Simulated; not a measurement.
C2H6FSi, SMILES [CH2][SiH](C)F, vertical energies of changing the electron count

Computed with an electronic-structure code, Python API.

The script, `ip.py`:
```python
"""Removing and adding an electron on C2H6FSi at fixed geometry."""

import dft as az

BASIS_SET = "def2-SVPD"
XC = "r2SCAN"


def total_energy(molecule, charge=0, unpaired=0):
    calc = molecule.calculation().basis(gaussian=BASIS_SET).functional(XC)
    if charge:
        calc = calc.charge(charge)
    if unpaired:
        calc = calc.spin("collinear", total=unpaired)
    report = calc.run().report
    if report["published_state_doubts"]:
        print("  doubts:", report["published_state_doubts"])
    return report["free_energy_ev"]

geometry_ang = [
    ("C", [-1.0443, 1.2511, -0.2306]),
    ("Si", [-0.1236, -0.1765, -0.6423]),
    ("C", [0.8824, -0.7562, 0.7558]),
    ("F", [-1.0814, -1.3264, -1.0257]),
    ("H", [-0.6073, 2.2529, -0.2018]),
    ("H", [-2.1606, 1.2108, -0.1106]),
    ("H", [0.7588, 0.1112, -1.817]),
    ("H", [0.3386, -0.977, 1.6369]),
    ("H", [1.647, 0.0192, 1.1126]),
    ("H", [1.4735, -1.6602, 0.5256]),
]
geometry = az.Crystal.molecule()
for symbol, xyz in geometry_ang:
    geometry = geometry.atom(symbol, xyz)

# total-energy differences at one geometry
parent = total_energy(geometry, 0, 1)
cation = total_energy(geometry, 1, 0)
print(f"E(N)   = {parent:.5f} eV")
print(f"E(N-1) = {cation:.5f} eV  (0 unpaired)")
print(f"vertical ionisation energy {cation - parent:.3f} eV")
other = total_energy(geometry, 1, 2)
print(f"to the state with 2 unpaired electrons: {other - parent:.3f} eV")
anion = total_energy(geometry, -1, 0)
print(f"E(N+1) = {anion:.5f} eV  (0 unpaired)")
print(f"vertical electron affinity {parent - anion:.3f} eV" + ("" if anion < parent else " (unbound in this basis)"))
print(f"fundamental gap IP - EA = {cation + anion - 2 * parent:.3f} eV")
```

```console
$ python ip.py
E(N)   = -12757.34718 eV
E(N-1) = -12747.91329 eV  (0 unpaired)
vertical ionisation energy 9.434 eV
to the state with 2 unpaired electrons: 11.226 eV
E(N+1) = -12757.95738 eV  (0 unpaired)
vertical electron affinity 0.610 eV
fundamental gap IP - EA = 8.824 eV
```

Caveats:
- Total energies depend on the basis set; only differences at equal settings carry meaning.
- The geometry is a force-field or estimated start, not a minimum of this method, and the basis set is short of its limit. All parts are taken at fixed geometry, without zero-point energy. At an unrelaxed start these energies can be a whole eV from those at the minimum, and a small affinity can change sign.
- The species is open-shell (spin multiplicity 2).
- Only the spin states typed were run; another state of an ion can lie lower, by up to an eV or two.
- Hardware and time: 2.5 min on 1 thread of Arm Neoverse V1, with other jobs on the host, peak memory 0.47 GiB.

(Lines on the test bed's own set-up are left out of the output.)
